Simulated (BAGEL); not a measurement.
# C2H3AlFN (SMILES [CH3][Al]([F])[C]#N): HF/STO-3G (density fitting with qzvpp-jkfit)

What is the vertical singlet–triplet gap of C2H3AlFN at HF/STO-3G (density fitting with qzvpp-jkfit)? 

Program for the calculation: BAGEL 1.2.2.

6 further runs of the same task are left out: 5 that didn't finish, 1 set aside as unsound or not needed.

## (1) The structure to begin with

C2H3AlFN has 8 atoms, charge 0, and is taken as a singlet. SMILES: `[CH3][Al]([F])[C]#N`. The shape is that of a PBE0-D4/def2-TZVP optimisation.

Bond lengths: C1–Al2 1.922 Å, Al2–F3 1.642 Å, Al2–C4 1.932 Å, C4–N5 1.154 Å, C1–H6 1.094 Å, C1–H7 1.094 Å, C1–H8 1.092 Å. Angles: C1–Al2–F3 122.9°, C1–Al2–C4 123.0°, F3–Al2–C4 114.1°, Al2–C4–N5 177.1°, Al2–C1–H6 110.8°, Al2–C1–H7 110.8°, Al2–C1–H8 111.7°, H6–C1–H7 106.8°, H6–C1–H8 108.2°, H7–C1–H8 108.2°.

## (2) A single-point energy at HF/STO-3G (density fitting with qzvpp-jkfit)

Input file job.json:

```json
{ "bagel" : [

{
  "title" : "molecule",
  "basis" : "sto-3g",
  "df_basis" : "qzvpp-jkfit",
  "angstrom" : true,
  "geometry" : [
    { "atom" : "C", "xyz" : [   -0.796200,   -0.780200,    0.685800 ] },
    { "atom" : "Al", "xyz" : [    0.733700,    0.022200,   -0.157100 ] },
    { "atom" : "F", "xyz" : [    2.249400,   -0.595500,   -0.030200 ] },
    { "atom" : "C", "xyz" : [    0.623900,    1.626000,   -1.228300 ] },
    { "atom" : "N", "xyz" : [    0.500000,    2.584900,   -1.857400 ] },
    { "atom" : "H", "xyz" : [   -0.942000,   -1.805200,    0.332600 ] },
    { "atom" : "H", "xyz" : [   -0.659200,   -0.835500,    1.769600 ] },
    { "atom" : "H", "xyz" : [   -1.709600,   -0.216500,    0.485000 ] }
  ]
},
{ "title" : "hf" },
{ "title" : "print", "file" : "orbitals.molden", "orbitals" : true }

]}
```

On the command line:

```bash
$ BAGEL_NUM_THREADS=1 BAGEL job.json > job.out
```

Standard output:

```text
* using 1 threads per process

  ===============================================================
  ===============================================================

  *** Geometry ***

  { "atom" : "C", "xyz" : [     -1.504600,     -1.474364,      1.295974 ] },
  { "atom" : "Al", "xyz" : [      1.386492,      0.041952,     -0.296876 ] },
  { "atom" : "F", "xyz" : [      4.250750,     -1.125332,     -0.057070 ] },
  { "atom" : "C", "xyz" : [      1.179000,      3.072695,     -2.321151 ] },
  { "atom" : "N", "xyz" : [      0.944863,      4.884753,     -3.509977 ] },
  { "atom" : "H", "xyz" : [     -1.780122,     -3.411334,      0.628523 ] },
  { "atom" : "H", "xyz" : [     -1.245707,     -1.578866,      3.344059 ] },
  { "atom" : "H", "xyz" : [     -3.230676,     -0.409126,      0.916517 ] },

  Number of auxiliary basis functions:      486

  Since a DF basis is specified, we compute 2- and 3-index integrals:
    o Being stored without compression. Storage requirement is 0.004 GB

  Number of basis functions:       32
  Number of electrons      :       44

    * METHOD: MOLECULE                             0.16

  *** RHF ***

  === Nuclear Repulsion ===
   179.4633632610

      * DIIS with orbital gradients will be used.

  === RHF iteration (sto-3g) ===
      0       -467.26609002          0.02454140           0.02
      1       -467.35050340          0.02019547           0.02
      2       -467.43261410          0.00230919           0.02
      3       -467.43445937          0.00050499           0.02
      4       -467.43463696          0.00011689           0.02
      5       -467.43464651          0.00003500           0.02
      6       -467.43464741          0.00001538           0.02
      7       -467.43464759          0.00000841           0.02
      8       -467.43464765          0.00000391           0.02
      9       -467.43464766          0.00000175           0.02
     10       -467.43464766          0.00000053           0.02
     11       -467.43464766          0.00000017           0.02
     12       -467.43464766          0.00000005           0.02
     13       -467.43464766          0.00000002           0.02
     14       -467.43464766          0.00000001           0.02
     15       -467.43464766          0.00000001           0.02
    * SCF iteration converged.

    * Permanent dipole moment:
           (    0.238270,     1.070091,    -0.775168) a.u.

    * METHOD: HF                                   0.46

    * METHOD: PRINT                                0.00

  ===============================================================
```

It took 0.78 s on 1 thread of Arm Neoverse V2, shared host; peak memory 0.081 GiB.

## (3) The triplet at the same level

Changes to job.json since step 2:

```diff
@@ -18,4 +18,12 @@
 },
-{ "title" : "hf" },
-{ "title" : "print", "file" : "orbitals.molden", "orbitals" : true }
+{
+  "title" : "uhf",
+  "charge" : 0,
+  "nopen" : 2
+},
+{
+  "title" : "print",
+  "file" : "orbitals.molden",
+  "orbitals" : true
+}
```

On the command line:

```bash
$ BAGEL_NUM_THREADS=1 BAGEL job.json > job.out
```

Standard output:

```text
* using 1 threads per process

  ===============================================================
  ===============================================================

  *** Geometry ***

  { "atom" : "C", "xyz" : [     -1.504600,     -1.474364,      1.295974 ] },
  { "atom" : "Al", "xyz" : [      1.386492,      0.041952,     -0.296876 ] },
  { "atom" : "F", "xyz" : [      4.250750,     -1.125332,     -0.057070 ] },
  { "atom" : "C", "xyz" : [      1.179000,      3.072695,     -2.321151 ] },
  { "atom" : "N", "xyz" : [      0.944863,      4.884753,     -3.509977 ] },
  { "atom" : "H", "xyz" : [     -1.780122,     -3.411334,      0.628523 ] },
  { "atom" : "H", "xyz" : [     -1.245707,     -1.578866,      3.344059 ] },
  { "atom" : "H", "xyz" : [     -3.230676,     -0.409126,      0.916517 ] },

  Number of auxiliary basis functions:      486

  Since a DF basis is specified, we compute 2- and 3-index integrals:
    o Being stored without compression. Storage requirement is 0.004 GB

  Number of basis functions:       32
  Number of electrons      :       44

    * METHOD: MOLECULE                             0.16

  *** Open-shell HF ***

  === Nuclear Repulsion ===
   179.4633632610

      * DIIS with orbital gradients will be used.

  === UHF iteration (sto-3g) ===
      0       -466.82037877          0.04839001           0.05
      1       -466.77808389          0.06795576           0.05
      2       -466.73657426          0.06357649           0.05
      3       -467.11585624          0.01057887           0.05
      4       -467.14645186          0.00701016           0.05
      5       -467.16982398          0.00415899           0.05
      6       -467.17622620          0.00323893           0.05
      7       -467.17958348          0.00100796           0.05
      8       -467.18006689          0.00031289           0.05
      9       -467.18023861          0.00025629           0.05
     10       -467.18038036          0.00024165           0.05
     11       -467.18053646          0.00023088           0.05
     12       -467.18078557          0.00016708           0.05
     13       -467.18078036          0.00010034           0.05
     14       -467.18081115          0.00007980           0.05
     15       -467.18085165          0.00006227           0.05
     16       -467.18088473          0.00002952           0.05
     17       -467.18089169          0.00001546           0.05
     18       -467.18089408          0.00000697           0.05
     19       -467.18089441          0.00000408           0.05
     20       -467.18089446          0.00000176           0.05
     21       -467.18089447          0.00000082           0.05
     22       -467.18089447          0.00000057           0.05
     23       -467.18089447          0.00000038           0.05
     24       -467.18089447          0.00000033           0.05
     25       -467.18089447          0.00000025           0.05
     26       -467.18089447          0.00000024           0.05
     27       -467.18089447          0.00000024           0.05
     28       -467.18089447          0.00000024           0.05
     29       -467.18089447          0.00000023           0.05
     30       -467.18089447          0.00000022           0.05
     31       -467.18089447          0.00000021           0.05
     32       -467.18089447          0.00000021           0.05
     33       -467.18089447          0.00000020           0.05
     34       -467.18089447          0.00000019           0.05
     35       -467.18089447          0.00000016           0.05
     36       -467.18089447          0.00000009           0.05
     37       -467.18089447          0.00000007           0.05
     38       -467.18089447          0.00000006           0.05
     39       -467.18089447          0.00000005           0.05
     40       -467.18089447          0.00000005           0.05
     41       -467.18089447          0.00000005           0.05
     42       -467.18089447          0.00000005           0.05
     43       -467.18089447          0.00000005           0.05
     44       -467.18089447          0.00000005           0.05
     45       -467.18089447          0.00000005           0.05
     46       -467.18089447          0.00000005           0.05
     47       -467.18089447          0.00000005           0.05
     48       -467.18089447          0.00000004           0.05
     49       -467.18089447          0.00000004           0.05
     50       -467.18089447          0.00000003           0.05
     51       -467.18089447          0.00000003           0.05
     52       -467.18089447          0.00000002           0.05
     53       -467.18089447          0.00000001           0.05
     54       -467.18089447          0.00000001           0.05
     55       -467.18089447          0.00000001           0.05
    * SCF iteration converged.

    * S^2 (UHF) is 2.0644

    * Permanent dipole moment:
           (    0.306619,     0.104160,    -0.130560) a.u.

    * METHOD: UHF                                  2.77

    * METHOD: PRINT                                0.00

  ===============================================================
```

It took 3.3 s on 1 thread of Arm Neoverse V2, shared host; peak memory 0.081 GiB.

## (4) Summary of results

Level: HF/STO-3G (density fitting with qzvpp-jkfit).

| quantity | value |
| --- | --- |
| singlet: total energy | -467.43465 Eh |
| singlet: dipole moment | 3.41 D |
| singlet: HOMO energy | -9.97 eV |
| singlet: LUMO energy | 7.40 eV |
| singlet: HOMO–LUMO gap | 17.37 eV |
| triplet: total energy | -467.18089 Eh |
| triplet: dipole moment | 0.89 D |
| triplet: ⟨S²⟩ | 2.064 |
| vertical energy of the triplet above the singlet | 6.905 eV |

**Reading.** At this shape the triplet lies 6.90 eV (159 kcal/mol) above the singlet. In a minimal basis such a difference can be off by several eV, whatever the method.
